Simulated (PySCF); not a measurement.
# AlF₃: electronic structure in real space, part 3 of 4

Aim: take AlF₃ and measure its response to a uniform field, see where an electron leaves and enters, pull one bond apart with RHF, UHF and CASSCF and analyse its density (charges, bond critical points, surface potential).

PySCF 2.14.0; Gaussian basis, gas phase.

### 6 Stretching a bond (def2-svpd)

Input file input.py:

```python
import numpy as np
from pyscf import gto, scf, mcscf

mol = gto.M(atom='''
F     -1.05523    -1.24409     0.00000
Al     0.00002     0.00000     0.00000
F     -0.54981     1.53589     0.00000
F      1.60502    -0.29180     0.00000
''', basis='def2-svpd', charge=0, spin=0, verbose=4)
# stretch the bond between atoms 1 and 2, from long to short, fragments rigid
a, b, move = 0, 1, [1, 2, 3]
xyz = mol.atom_coords(unit='Angstrom')
u = xyz[b] - xyz[a]
r0 = np.linalg.norm(u)
rows, last, dm_u = [], None, None
for r in [4.98, 3.92, 3.2, 2.76, 2.4, 2.14, 1.96, 1.78, 1.64]:
    new = xyz.copy()
    new[move] += u / r0 * (r - r0)
    m = mol.set_geom_(new, unit='Angstrom', inplace=False)
    rhf = scf.RHF(m).density_fit(auxbasis='def2-universal-jkfit').run()
    uhf = scf.UHF(m).density_fit(auxbasis='def2-universal-jkfit').newton()
    if dm_u is None:
        c = rhf.mo_coeff
        h = m.nelectron // 2 - 1
        ca, cb = c.copy(), c.copy()
        ca[:, h], cb[:, h] = (c[:, h] + c[:, h + 1]) / 2**.5, (c[:, h] - c[:, h + 1]) / 2**.5
        dm_u = np.array([x[:, :h + 1] @ x[:, :h + 1].T for x in (ca, cb)])
    uhf.kernel(dm0=dm_u)
    for _ in range(3):
        c, _, stable, _ = uhf.stability(return_status=True)
        if stable:
            break
        uhf.kernel(c, uhf.mo_occ)
    dm_u = uhf.make_rdm1()
    mc = mcscf.CASSCF(rhf, 2, 2)
    mc.natorb = True
    mc.fix_spin_(ss=0)
    guess = mcscf.addons.make_natural_orbitals(uhf)[1] if last is None else mcscf.project_init_guess(mc, last.mo_coeff, last.mol)
    mc.kernel(guess)
    last = mc
    act = slice(mc.ncore, mc.ncore + mc.ncas)
    print('r %.3f  RHF %.6f  UHF %.6f  <S^2> %.3f  CASSCF %.6f  occupations' % (r, rhf.e_tot, uhf.e_tot, uhf.spin_square()[0], mc.e_tot), mc.mo_occ[act].round(4))
    rows.append((new, rhf.e_tot, uhf.e_tot, uhf.spin_square()[0], mc.e_tot, mc.mo_occ[act], mc.mo_coeff[:, act], dm_u[0] - dm_u[1], rhf.converged and uhf.converged and mc.converged))
    np.savez('result.npz', **{k: [row[i] for row in rows] for i, k in enumerate('xyz rhf uhf s2 cas occ c spin ok'.split())})
```

On the command line:

```sh
$ OMP_NUM_THREADS=1 python input.py
```

What it wrote:

```text
[ENV] PYSCF_TMPDIR <dir>
[ENV] PYSCF_MAX_MEMORY 1650
[INPUT] verbose = 4
[INPUT] num. atoms = 4
[INPUT] num. electrons = 40
[INPUT] charge = 0
[INPUT] spin (= nelec alpha-beta = 2S) = 0
[INPUT] symmetry False subgroup None
[INPUT] Mole.unit = angstrom
[INPUT] Symbol           X                Y                Z      unit          X                Y                Z       unit  Magmom
[INPUT]  1 F     -1.055230000000  -1.244090000000   0.000000000000 AA   -1.994095698425  -2.350989374310   0.000000000000 Bohr   0.0
[INPUT]  2 Al     0.000020000000   0.000000000000   0.000000000000 AA    0.000037794522   0.000000000000   0.000000000000 Bohr   0.0
[INPUT]  3 F     -0.549810000000   1.535890000000   0.000000000000 AA   -1.038990320547   2.902411457458   0.000000000000 Bohr   0.0
[INPUT]  4 F      1.605020000000  -0.291800000000   0.000000000000 AA    3.033048224449  -0.551422083148   0.000000000000 Bohr   0.0

nuclear repulsion = 159.368126405414
number of shells = 37
number of NR pGTOs = 141
number of NR cGTOs = 93
basis = def2-svpd
ecp = {}
New geometry
   1 F     -1.055230000000  -1.244090000000   0.000000000000 AA   -1.994095698425  -2.350989374310   0.000000000000 Bohr
   2 Al     2.166111499043   2.553719756497   0.000000000000 AA    4.093357488461   4.825830938671   0.000000000000 Bohr
   3 F      1.616281499043   4.089609756497   0.000000000000 AA    3.054329373392   7.728242396129   0.000000000000 Bohr
   4 F      3.771111499043   2.261919756497   0.000000000000 AA    7.126367918388   4.274408855523   0.000000000000 Bohr

******** <class 'pyscf.df.df_jk.DFRHF'> ********
method = DFRHF
initial guess = minao
damping factor = 0
level_shift factor = 0
DIIS = <class 'pyscf.scf.diis.CDIIS'>
diis_start_cycle = 1
diis_space = 8
diis_damp = 0
SCF conv_tol = 1e-09
SCF conv_tol_grad = None
SCF max_cycles = 50
direct_scf = False
Set gradient conv threshold to 3.16228e-05
Initial guess from minao.
******** <class 'pyscf.df.df.DF'> ********
auxbasis = def2-universal-jkfit
init E= -539.389614608169
[... the frontier-level lines of each cycle are left out ...]
cycle= 1 E= -539.641088568904  delta_E= -0.251  |g|= 0.918  |ddm|= 2.03


cycle= 2 E= -538.563002000836  delta_E= 1.08  |g|= 1.94  |ddm|= 3.11
cycle= 3 E= -539.757575113429  delta_E= -1.19  |g|= 0.528  |ddm|=    3
cycle= 4 E= -539.794804923844  delta_E= -0.0372  |g|= 0.28  |ddm|= 0.178
cycle= 5 E= -539.812322741001  delta_E= -0.0175  |g|= 0.0788  |ddm|= 0.177
cycle= 6 E= -539.814757454273  delta_E= -0.00243  |g|= 0.0316  |ddm|= 0.0874
cycle= 7 E= -539.816186282354  delta_E= -0.00143  |g|= 0.0151  |ddm|= 0.105
cycle= 8 E= -539.817611426966  delta_E= -0.00143  |g|= 0.0157  |ddm|= 0.139
cycle= 9 E= -539.818468827268  delta_E= -0.000857  |g|= 0.0157  |ddm|= 0.111
cycle= 10 E= -539.818482768434  delta_E= -1.39e-05  |g|= 0.0229  |ddm|= 0.328
cycle= 11 E= -539.819175412848  delta_E= -0.000693  |g|= 0.00991  |ddm|= 0.223
cycle= 12 E= -539.819297295351  delta_E= -0.000122  |g|= 0.00163  |ddm|= 0.0442
cycle= 13 E= -539.819308554297  delta_E= -1.13e-05  |g|= 0.000361  |ddm|= 0.0157
cycle= 14 E= -539.819309284411  delta_E= -7.3e-07  |g|= 9.12e-05  |ddm|= 0.00432
cycle= 15 E= -539.819309308305  delta_E= -2.39e-08  |g|= 3.3e-05  |ddm|= 0.00124
cycle= 16 E= -539.819309310538  delta_E= -2.23e-09  |g|= 2.53e-06  |ddm|= 0.000276
cycle= 17 E= -539.819309310541  delta_E= -2.84e-12  |g|= 6.53e-07  |ddm|= 9.4e-06
Extra cycle  E= -539.819309310538  delta_E= 3.18e-12  |g|= 4.84e-07  |ddm|= 8.37e-07
converged SCF energy = -539.819309310538

******** <class 'pyscf.soscf.newton_ah.SecondOrderDFUHF'> ********
method = SecondOrderDFUHF
initial guess = minao
damping factor = 0
level_shift factor = 0
DIIS = <class 'pyscf.scf.diis.CDIIS'>
diis_start_cycle = 1
diis_space = 8
diis_damp = 0
SCF conv_tol = 1e-09
SCF conv_tol_grad = None
SCF max_cycles = 50
direct_scf = False
number electrons alpha = 20  beta = 20
******** <class 'pyscf.df.df_jk.DFUHF'> Newton solver flags ********
SCF tol = 1e-09
conv_tol_grad = None
max. SCF cycles = 50
direct_scf = False
max_cycle_inner = 12
max_stepsize = 0.05
ah_start_tol = 1e+09
ah_level_shift = 0
ah_conv_tol = 1e-12
ah_lindep = 1e-14
ah_start_cycle = 1
ah_max_cycle = 40
ah_grad_trust_region = 2.5
kf_interval = 4
kf_trust_region = 5
canonicalization = True
Set conv_tol_grad to 3.16228e-05
******** <class 'pyscf.df.df.DF'> ********
auxbasis = def2-universal-jkfit
Initial guess E= -539.715819142555  |g|= 0.605292
macro= 0  E= -539.94298634076  delta_E= -0.227167  |g|= 0.296531  3 KF 17 JK
macro= 1  E= -539.981618571486  delta_E= -0.0386322  |g|= 0.0842343  3 KF 12 JK
macro= 2  E= -539.981731458173  delta_E= -0.000112887  |g|= 2.55044e-05  3 KF 10 JK
macro= 3  E= -539.981731458174  delta_E= -3.41061e-13  |g|= 9.7094e-06  1 KF 2 JK
Canonicalize SCF orbitals
macro X = 4  E=-539.981731458174  |g|= 9.7094e-06  total 11 KF 46 JK
converged SCF energy = -539.981731458174  <S^2> = 1.0044028  2S+1 = 2.2400025
uhf_internal: lowest eigs of H = [-1.05025360e-04 -2.10193351e-05  2.87283661e-01]
<class 'pyscf.soscf.newton_ah.SecondOrderDFUHF'> wavefunction has an internal instability

******** <class 'pyscf.soscf.newton_ah.SecondOrderDFUHF'> ********
method = SecondOrderDFUHF
initial guess = minao
damping factor = 0
level_shift factor = 0
DIIS = <class 'pyscf.scf.diis.CDIIS'>
diis_start_cycle = 1
diis_space = 8
diis_damp = 0
SCF conv_tol = 1e-09
SCF conv_tol_grad = None
SCF max_cycles = 50
direct_scf = False
number electrons alpha = 20  beta = 20
******** <class 'pyscf.df.df_jk.DFUHF'> Newton solver flags ********
SCF tol = 1e-09
conv_tol_grad = None
...
ah_max_cycle = 40
ah_grad_trust_region = 2.5
kf_interval = 4
kf_trust_region = 5
canonicalization = True
Set conv_tol_grad to 3.16228e-05
******** <class 'pyscf.df.df.DF'> ********
auxbasis = def2-universal-jkfit
Initial guess E= -540.167206229611  |g|= 0.0159724
macro= 0  E= -540.167397397831  delta_E= -0.000191168  |g|= 2.38201e-05  3 KF 10 JK
macro= 1  E= -540.167397397829  delta_E= 2.38742e-12  |g|= 4.75579e-06  1 KF 2 JK
Canonicalize SCF orbitals
macro X = 2  E=-540.167397397829  |g|= 4.75579e-06  total 5 KF 15 JK
converged SCF energy = -540.167397397829  <S^2> = -3.5527137e-14  2S+1 = 1
uhf_internal: lowest eigs of H = [0.84175832 0.86822625 0.87131242]
<class 'pyscf.soscf.newton_ah.SecondOrderDFUHF'> wavefunction is stable in the internal stability analysis

******** <class 'pyscf.mcscf.df.DFCASSCF'> ********
CAS (1e+1e, 2o), ncore = 19, nvir = 72
max_cycle_macro = 50
max_cycle_micro = 4
conv_tol = 1e-07
conv_tol_grad = None
orbital rotation max_stepsize = 0.02
orbital rotation threshold for CI restart = 0.01
augmented hessian ah_max_cycle = 30
augmented hessian ah_conv_tol = 1e-12
augmented hessian ah_linear dependence = 1e-14
augmented hessian ah_level shift = 1e-08
augmented hessian ah_start_tol = 2.5
augmented hessian ah_start_cycle = 3
augmented hessian ah_grad_trust_region = 3
kf_trust_region = 3
kf_interval = 4
ci_response_space = 4
ci_grad_trust_region = 3
with_dep4 0
natorb = True
canonicalization = True
sorting_mo_energy = False
ao2mo_level = 2
internal_rotation = False
******** <class 'pyscf.fci.addons.SpinPenaltyFCISolver'> ********
max. cycles = 50
conv_tol = 1e-08
davidson only = True
linear dependence = 1e-12
level shift = 0.001
max iter space = 12
nroots = 1
pspace_size = 400
spin = None
DFCASCI/DFCASSCF: density fitting for JK matrix and 2e integral transformation
CASCI E = -540.161184853583  S^2 = 0.0000000
Set conv_tol_grad to 0.000316228
macro iter   1 ( 12 JK    4 micro), CASSCF E = -540.183115925069  dE = -2.19310715e-02  S^2 = 0.0000000
               |grad[o]|=0.712  |grad[c]|=0.0222  |ddm|=0.042  |maxRot[o]|=0.0557
macro iter   2 ( 12 JK    4 micro), CASSCF E = -540.183148910946  dE = -3.29858769e-05  S^2 = 0.0000000
               |grad[o]|=0.0112  |grad[c]|=0.000593  |ddm|=0.00406  |maxRot[o]|=0.0111
macro iter   3 (  8 JK    3 micro), CASSCF E = -540.183149282672  dE = -3.71726401e-07  S^2 = 0.0000000
               |grad[o]|=0.000353  |grad[c]|=2.38e-05  |ddm|=0.000193  |maxRot[o]|=0.00205
macro iter   4 (  3 JK    1 micro), CASSCF E = -540.183149283601  dE = -9.29503585e-10  S^2 = 0.0000000
               |grad[o]|=4.09e-05  |grad[c]|=1.54e-05  |ddm|=1.48e-05  |maxRot[o]|=7.29e-05
1-step CASSCF converged in   4 macro ( 35 JK  12 micro) steps
CASSCF canonicalization
Natural occ [1.98836432 0.01163568]
Natural orbital (expansion on meta-Lowdin AOs) in CAS space
               #1        #2
0 F 1s          -0.00648  -0.00031
0 F 2s           0.32117  -0.21130
0 F 3s           0.00159   0.04032
0 F 4s          -0.02638  -0.26003
0 F 2px         -0.57027   0.14429
0 F 2py         -0.67229   0.17010
0 F 2pz          0.00010  -0.00001
0 F 3px          0.01419   0.26847
0 F 3py          0.01673   0.31649
0 F 3pz         -0.00000  -0.00006
0 F 4px         -0.02765  -0.20931
0 F 4py         -0.03260  -0.24675
0 F 4pz          0.00000   0.00004
0 F 3dxy         0.04109  -0.06670
0 F 3dyz        -0.00000   0.00001
0 F 3dz^2       -0.02238   0.04251
0 F 3dxz        -0.00000   0.00001
0 F 3dx2-y2     -0.00679   0.01103
0 F 4dxy         0.02843   0.03798
0 F 4dyz        -0.00000  -0.00001
0 F 4dz^2       -0.01453  -0.01859
0 F 4dxz        -0.00000  -0.00001
0 F 4dx2-y2     -0.00470  -0.00628
1 Al 1s         -0.00205  -0.00178
1 Al 2s         -0.00560  -0.01254
1 Al 3s          0.22429   0.50537
1 Al 4s         -0.02458  -0.11676
1 Al 5s          0.00089  -0.04673
1 Al 2px         0.00324  -0.00136
1 Al 2py         0.00382  -0.00161
1 Al 2pz        -0.00000  -0.00000
1 Al 3px        -0.14772  -0.24803
1 Al 3py        -0.17416  -0.29244
1 Al 3pz        -0.00002  -0.00004
1 Al 4px         0.03278   0.15799
1 Al 4py         0.03865   0.18627
1 Al 4pz         0.00000   0.00001
1 Al 3dxy        0.04535   0.16036
1 Al 3dyz        0.00000   0.00002
1 Al 3dz^2      -0.01516  -0.08683
1 Al 3dxz        0.00000   0.00002
1 Al 3dx2-y2    -0.00750  -0.02653
1 Al 4dxy       -0.00790  -0.09268
1 Al 4dyz       -0.00000   0.00000
1 Al 4dz^2      -0.00012   0.03950
1 Al 4dxz       -0.00000   0.00000
1 Al 4dx2-y2     0.00131   0.01533
2 F 1s          -0.00023  -0.00026
2 F 2s          -0.01579  -0.03460
2 F 3s          -0.00268  -0.01689
2 F 4s           0.00129   0.00812
2 F 2px         -0.01522  -0.02737
2 F 2py         -0.04316  -0.07897
2 F 2pz         -0.00000  -0.00001
2 F 3px          0.01201   0.05467
2 F 3py          0.00725   0.03966
2 F 3pz          0.00000   0.00001
2 F 4px          0.00514   0.02485
2 F 4py         -0.00017   0.00061
2 F 4pz          0.00000   0.00000
2 F 3dxy        -0.00158  -0.00641
2 F 3dyz        -0.00000  -0.00000
2 F 3dz^2       -0.00075  -0.00541
2 F 3dxz         0.00000   0.00000
2 F 3dx2-y2      0.00071   0.00438
2 F 4dxy        -0.00394  -0.00634
2 F 4dyz        -0.00000  -0.00000
2 F 4dz^2       -0.00406  -0.02265
2 F 4dxz         0.00000   0.00000
2 F 4dx2-y2     -0.00310  -0.00601
3 F 1s          -0.00023  -0.00026
3 F 2s          -0.01579  -0.03460
3 F 3s          -0.00268  -0.01689
3 F 4s           0.00129   0.00812
3 F 2px         -0.04009  -0.07344
3 F 2py         -0.02206  -0.03989
3 F 2pz         -0.00000  -0.00001
3 F 3px          0.00519   0.03020
3 F 3py          0.01304   0.06042
3 F 3pz          0.00000   0.00001
3 F 4px         -0.00100  -0.00346
3 F 4py          0.00504   0.02462
3 F 4pz          0.00000   0.00000
3 F 3dxy        -0.00172  -0.00748
3 F 3dyz         0.00000   0.00000
3 F 3dz^2       -0.00075  -0.00541
3 F 3dxz        -0.00000  -0.00000
3 F 3dx2-y2     -0.00016  -0.00208
3 F 4dxy        -0.00273  -0.00406
3 F 4dyz         0.00000   0.00000
3 F 4dz^2       -0.00406  -0.02266
3 F 4dxz        -0.00000  -0.00000
3 F 4dx2-y2      0.00420   0.00773
<CAS-nat-orb|mo-hf>  20     11       0.41355633
<CAS-nat-orb|mo-hf>  20     12       0.45227556
<CAS-nat-orb|mo-hf>  20     14      -0.65684529
CASSCF energy = -540.183149283601
CASCI E = -540.183149283601  E(CI) = -2.70790731783302  S^2 = 0.0000000
r 1.640  RHF -540.167397  UHF -540.167397  <S^2> -0.000  CASSCF -540.183149  occupations [1.9884 0.0116]
```

It took 1.7 min on 1 thread of Intel Xeon 6975P-C (Granite Rapids), shared host; peak memory 0.25 GiB.

### 7 Analysis of result.npz

Energies in eV, each from its own lowest point:

```csv
F1–Al2 (Å),RHF,UHF,CASSCF,⟨S²⟩ (UHF),unpaired electrons (CASSCF)
4.98,9.47,5.05,5.60,1.00,2.00
3.92,8.17,5.04,5.62,1.00,2.00
3.20,6.57,4.97,5.19,0.94,0.98
2.76,5.06,4.68,4.34,0.72,0.21
2.40,3.44,3.44,3.03,0.00,0.03
2.14,2.07,2.07,1.81,0.00,0.01
1.96,1.09,1.09,0.94,0.00,0.01
1.78,0.28,0.28,0.22,0.00,0.00
1.64,0.00,0.00,0.00,0.00,0.00
```

[end of part 3 of 4]
